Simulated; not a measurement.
**BeBH (singlet): trial inputs and their diagnosis at distance B1–Be2 = 2.807 Å**

2 inputs are run for BeBH (singlet) as typed; the log has to tell whether the result can be used and what must change.

The runs use an electronic-structure code, Gaussian basis; the settings change from run to run.

52 further runs of the same task are left out: 33 for a known fault of the program, 13 that didn't finish, 6 set aside as unsound or not needed. Runs told in other sessions of the task aren't counted.

## Step 1: The system

The geometry derives from a PBE0/def2-TZVP stationary point (not a proven minimum). One bond is set to the value named and the two fragments are kept rigid.

3 atoms, charge 0, spin multiplicity 1.

Atoms are counted from 1 here; the program's logs count them from 0.

Bond lengths: Be2–H3 1.345 Å.

## Step 2: Attempt 1

Contents of in.yaml:

```yaml
crystal:
  periodic: [false, false, false]
  atoms:
    - {symbol: B, position_ang: [0.000000, 0.000000, 2.319560]}
    - {symbol: Be, position_ang: [0.000000, 0.000000, -0.487440]}
    - {symbol: H, position_ang: [0.000000, 0.000000, -1.832119]}
basis:
  gaussian: {orbitals: STO-3G}
hamiltonian: {xc: pbe0}
correlation: {method: fic_mrcisd_q, electrons: all, active_space: {window: {electrons: 2, orbitals: 2}}}
scf: {lower_state_search: off}
```

On the command line:

```bash
$ dft run in.yaml --threads 1 --pin off --events-out ev --progress --plain --max-ram 2393MiB
```

Output:

```text
Error: invalid value for `correlation.active_space`: it starts from restricted Hartree–Fock orbitals; set hamiltonian.xc: hf without magnetization.spin_polarized
```

It took 0.03 s on 1 thread of Intel Xeon at 2.60GHz, shared host.

Diagnosis: The run was refused. An active space is asked on a functional's orbitals. Fix: start from Hartree-Fock.

## Step 3: Attempt 2

Contents of in.yaml:

```yaml
crystal:
  periodic: [false, false, false]
  atoms:
    - {symbol: B, position_ang: [0.000000, 0.000000, 2.319560]}
    - {symbol: Be, position_ang: [0.000000, 0.000000, -0.487440]}
    - {symbol: H, position_ang: [0.000000, 0.000000, -1.832119]}
basis:
  gaussian: {orbitals: 6-31G}
magnetization: {spin_polarized: false}
correlation: {method: sc_nevpt2, electrons: outside_noble_gas}
```

Launched as before.

Output:

```text
Error: this correlation method needs an active space: name one as the reference
```

Run time: 0.03 s. Hardware: 1 thread of Intel Xeon at 2.60GHz, shared host.

Diagnosis: The run was refused. This method needs an active space and has none. Fix: add an active_space block.

## Step 4: How the runs ended

| attempt | level | ended | cause | time |
| --- | --- | --- | --- | --- |
| 1 | MRCISD+Q(2,2)/STO-3G | refused | an active space is asked on a functional's orbitals | 0.03 s |
| 2 | 'sc_nevpt2'/6-31G | refused | this method needs an active space and has none | 0.03 s |

2 refused.
